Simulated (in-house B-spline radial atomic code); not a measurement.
# Ts⁷⁶⁺: ionisation energy by several methods

Aim: the ionisation energy of Ts⁷⁶⁺ by several methods, each as the difference of two self-consistent energies (Ts⁷⁶⁺ and the next ion, [Kr] 4d4).

Method: non-relativistic, several functionals, spin-polarised, exact exchange averaged over the configuration; spherical all-electron atom at the radial basis limit. Code: in-house B-spline radial atomic code version 1.

**1. What is computed**

```
element       : tennessine (Z = 117)
charge        : +76
electrons     : 41
configuration : [Kr] 4d5
nucleus       : point
```

The outer shells:

[Kr] 4d5
```
[Kr] core
4d [↑ ][↑ ][↑ ][↑ ][↑ ]
```

Where spins are not typed, each open shell is filled with up spins first.

The configuration is taken from the isoelectronic series, and need not be the lowest at this charge.

**2. B97-1**

Input settings:

```ini
Z = 117
electrons = 41.0
configuration = [Kr] 4d5
hamiltonian = nr
method = b97_1
spin_polarised = True
exact_exchange = averaged over the configuration
```

Launch:

```sh
$ python run_scf.py task.json out
```

The settings of every run stand in task.json; they run in order.

Results of the run (chosen fields of its result record, rounded):

```text
status: converged
scf [iteration, energy, orbital gradient]:
  - [1, -39837.3403709, 20.3]
  - [2, -40097.7441014, 2.19]
  - [3, -40101.3050057, 0.959]
  - [4, -40101.9894008, 0.421]
  - [5, -40102.1481671, 0.0518]
  - [6, -40102.1508226, 0.000131]
  - [7, -40102.1508226, 1.95e-06]
  - [8, -40102.1508226, 2.92e-08]
energy [hartree]: {"total": -40102.1508226, "kinetic": 40098.8973573, "nuclear": -86266.1609012, "coulomb": 6497.19527706, "exact_exchange": -90.4662171139, "xc": -341.61633862}
orbitals [hartree, bohr; first row names the columns]:
  - ["name", "occ", "eps", "<r>", "<r^2>", "<1/r>", "r_max", "density_at_nucleus", "spin_orbit_zeta"]
  - ["1s up", 1.0, -6269.3675, 0.012904, 0.00022235, 116.43, 0.0085753, 504940.0, "-"]
  - ["1s down", 1.0, -6269.3488, 0.012904, 0.00022235, 116.43, 0.0085753, 504950.0, "-"]
  - ["2s up", 1.0, -1291.7357, 0.053485, 0.0033469, 27.918, 0.046082, 57998.0, "-"]
  - ["2s down", 1.0, -1291.2016, 0.053484, 0.0033469, 27.92, 0.046076, 58011.0, "-"]
  - ["2p up", 3.0, -1264.0684, 0.044993, 0.0024435, 27.961, 0.035571, "-", 182.17]
  - ["2p down", 3.0, -1263.6068, 0.044987, 0.0024429, 27.965, 0.035564, "-", 182.25]
  - ["3s up", 1.0, -477.13331, 0.12874, 0.018834, 11.438, 0.12172, 14559.0, "-"]
  - ["3s down", 1.0, -476.78766, 0.1286, 0.018792, 11.452, 0.12167, 14594.0, "-"]
  - ["3p up", 3.0, -463.68755, 0.12128, 0.01695, 11.404, 0.11345, "-", 44.945]
  - ["3p down", 3.0, -463.37475, 0.12115, 0.016913, 11.414, 0.11343, "-", 45.017]
  - ["3d up", 5.0, -439.24162, 0.10406, 0.012504, 11.343, 0.087469, "-", 7.8196]
  - ["3d down", 5.0, -438.80496, 0.10407, 0.012503, 11.34, 0.08754, "-", 7.8116]
  - ["4s up", 1.0, -238.69695, 0.24555, 0.067673, 5.9319, 0.24551, 5200.7, "-"]
  - ["4s down", 1.0, -237.73234, 0.24596, 0.067881, 5.9132, 0.24559, 5160.6, "-"]
  - ["4p up", 3.0, -232.24922, 0.24028, 0.065261, 5.8869, 0.23975, "-", 15.896]
  - ["4p down", 3.0, -231.16373, 0.24073, 0.065485, 5.868, 0.23986, "-", 15.766]
  - ["4d up", 5.0, -220.79068, 0.22722, 0.058938, 5.7955, 0.22349, "-", 2.7022]
sum_r [bohr^k]: {"-1": 737.3176, "1": 5.498627, "2": 1.108529}
density_at_nucleus [bohr^-3]: 1165412.0
spin_density_at_nucleus [bohr^-3]: -13.2641
mass_velocity [hartree]: -16385.0
darwin [hartree]: 11405.54
radius_at_0.001 [bohr]: 0.6625
radius_enclosing_fraction [bohr]: {"0.5": 0.1097, "0.9": 0.2754, "0.99": 0.3896}
slater [hartree]:
  F0(4p up,4p up): 3.7269
  F2(4p up,4p up): 1.9355
  F0(4p up,4p down): 3.7234
  F2(4p up,4p down): 1.9348
  F0(4p up,4d up): 3.8215
  F2(4p up,4d up): 1.938
  G1(4p up,4d up): 2.2837
  G3(4p up,4d up): 1.4956
  F0(4p down,4p down): 3.7199
  F2(4p down,4p down): 1.9341
  F0(4p down,4d up): 3.8177
  F2(4p down,4d up): 1.937
  F0(4d up,4d up): 3.945
  F2(4d up,4d up): 2.0096
  F4(4d up,4d up): 1.3744
ionisation_energy [hartree]: 222.242577
```

It took 0.42 s on 1 thread, shared host.

The run also solves the next ion with the same method; the record keeps the difference, ionisation_energy. radius_at_0.001 is where the density falls to 0.001 electrons per bohr³.

Radial density 4πr²n(r) and radial functions P(r) = rR(r):

| r (bohr) | 4πr²n | 4p down | 4d up |
| --- | --- | --- | --- |
| 0.000874 | 9.118 | 0.0066 | 0.0001 |
| 0.00126 | 17.31 | 0.0134 | 0.0001 |
| 0.00181 | 31.42 | 0.0268 | 0.0004 |
| 0.00260 | 53.92 | 0.0529 | 0.0012 |
| 0.00373 | 85.36 | 0.1017 | 0.0035 |
| 0.00536 | 121.2 | 0.1904 | 0.0098 |
| 0.00771 | 148.1 | 0.3413 | 0.0266 |
| 0.0111 | 152.5 | 0.5724 | 0.0695 |
| 0.0159 | 144.8 | 0.8596 | 0.1696 |
| 0.0229 | 165.7 | 1.0926 | 0.3861 |
| 0.0329 | 214.6 | 0.9919 | 0.7737 |
| 0.0473 | 213.4 | 0.2430 | 1.2902 |
| 0.0679 | 190.4 | -0.9917 | 1.5814 |
| 0.0977 | 207.5 | -1.5215 | 0.9568 |
| 0.140 | 123.4 | -0.0641 | -0.8001 |
| 0.202 | 84.94 | 2.1296 | -2.3398 |
| 0.290 | 55.07 | 2.1062 | -1.9086 |
| 0.417 | 5.250 | 0.6636 | -0.5803 |
| 0.599 | 0.03845 | 0.0565 | -0.0517 |
| 0.861 | 8.131e-06 | 0.0008 | -0.0008 |

On the record's full grid the radial density has clear maxima near r = 0.0092, 0.039, 0.098 bohr.

**3. LC-ωPBE**

The settings differ from step 2 so:

```diff
@@ -4,3 +4,3 @@
 hamiltonian = nr
-method = b97_1
+method = lc_wpbe
 spin_polarised = True
```

Results of the run:

```text
status: converged
scf [iteration, energy, orbital gradient]:
  - [1, -39836.6799004, 20.2]
  - [2, -40096.5608266, 2.27]
  - [3, -40100.3781606, 0.989]
  - [4, -40101.1043987, 0.431]
  - [5, -40101.2702813, 0.0552]
  - [6, -40101.2732961, 0.000144]
  - [7, -40101.2732961, 1.58e-06]
  - [8, -40101.2732961, 2.22e-08]
energy [hartree]: {"total": -40101.2732961, "kinetic": 40098.7781473, "nuclear": -86265.8585238, "coulomb": 6497.00292992, "exact_exchange": -9.24154315745, "xc": -421.954306374}
orbitals [hartree, bohr; first row names the columns]:
  - ["name", "occ", "eps", "<r>"]
  - ["1s up", 1.0, -6262.9802, 0.012903]
  - ["1s down", 1.0, -6262.9732, 0.012903]
  - ["2s up", 1.0, -1288.9262, 0.053488]
  - ["2s down", 1.0, -1288.4635, 0.053486]
  - ["2p up", 3.0, -1261.4817, 0.044989]
  - ["2p down", 3.0, -1261.1271, 0.044984]
  - ["3s up", 1.0, -475.86049, 0.12876]
  - ["3s down", 1.0, -475.61392, 0.12865]
  - ["3p up", 3.0, -462.56871, 0.12129]
  - ["3p down", 3.0, -462.34132, 0.1212]
  - ["3d up", 5.0, -438.3422, 0.10408]
  - ["3d down", 5.0, -438.00934, 0.10407]
  - ["4s up", 1.0, -238.207, 0.24561]
  - ["4s down", 1.0, -237.36903, 0.24595]
  - ["4p up", 3.0, -231.85213, 0.24031]
  - ["4p down", 3.0, -230.98678, 0.24064]
  - ["4d up", 5.0, -220.57566, 0.2272]
sum_r [bohr^k]: {"-1": 737.315, "1": 5.498814, "2": 1.10862}
ionisation_energy [hartree]: 222.196796
```

Run time: 0.67 s. Hardware: 1 thread, shared host.

**4. PBE0**

The settings differ from step 3 so:

```diff
@@ -4,3 +4,3 @@
 hamiltonian = nr
-method = lc_wpbe
+method = pbe0
 spin_polarised = True
```

Results of the run:

```text
status: converged
scf [iteration, energy, orbital gradient]:
  - [1, -39837.4835181, 20.2]
  - [2, -40097.94383, 2.16]
  - [3, -40101.3971152, 0.948]
  - [4, -40102.0632037, 0.416]
  - [5, -40102.2185457, 0.0509]
  - [6, -40102.2210705, 0.00013]
  - [7, -40102.2210705, 1.83e-06]
  - [8, -40102.2210705, 3.01e-08]
energy [hartree]: {"total": -40102.2210705, "kinetic": 40099.7703615, "nuclear": -86266.9425889, "coulomb": 6497.10488856, "exact_exchange": -107.698699642, "xc": -324.455032035}
orbitals [hartree, bohr; first row names the columns]:
  - ["name", "occ", "eps", "<r>"]
  - ["1s up", 1.0, -6270.8861, 0.012904]
  - ["1s down", 1.0, -6270.8684, 0.012904]
  - ["2s up", 1.0, -1292.3115, 0.053483]
  - ["2s down", 1.0, -1291.7509, 0.053482]
  - ["2p up", 3.0, -1264.6042, 0.044992]
  - ["2p down", 3.0, -1264.1159, 0.044985]
  - ["3s up", 1.0, -477.39527, 0.12872]
  - ["3s down", 1.0, -477.06287, 0.12859]
  - ["3p up", 3.0, -463.92438, 0.12126]
  - ["3p down", 3.0, -463.62095, 0.12114]
  - ["3d up", 5.0, -439.43056, 0.10405]
  - ["3d down", 5.0, -438.9804, 0.10407]
  - ["4s up", 1.0, -238.86379, 0.24555]
  - ["4s down", 1.0, -237.82415, 0.24595]
  - ["4p up", 3.0, -232.39089, 0.2403]
  - ["4p down", 3.0, -231.21895, 0.24073]
  - ["4d up", 5.0, -220.87372, 0.22728]
sum_r [bohr^k]: {"-1": 737.3243, "1": 5.498831, "2": 1.108646}
ionisation_energy [hartree]: 222.2467
```

Wall time 0.34 s (1 thread, shared host).

**5. Results**

| method | rung | total energy (hartree) | ΔSCF (eV) | −ε highest (eV) |
| --- | --- | --- | --- | --- |
| B97-1 | global hybrid | -40102.1508 | 6047.53 | 6008.02 (4d up) |
| PBE0 | global hybrid | -40102.2211 | 6047.64 | 6010.28 (4d up) |
| LC-ωPBE | range-separated hybrid | -40101.2733 | 6046.28 | 6002.17 (4d up) |

For the ionisation energy the methods span 1.36 eV, from LC-ωPBE (6046.28 eV) to PBE0 (6047.64 eV), which is 0.022 % of the mean. No tabulated value is at hand. Relativistic terms that a run leaves out are large in so heavy an atom.

What each method cost (CPU seconds, one thread, shared host; runs marked * also made radial tables):

| method | CPU time |
| --- | --- |
| PBE0 | 0.34 s |
| B97-1* | 0.42 s |
| LC-ωPBE | 0.67 s |
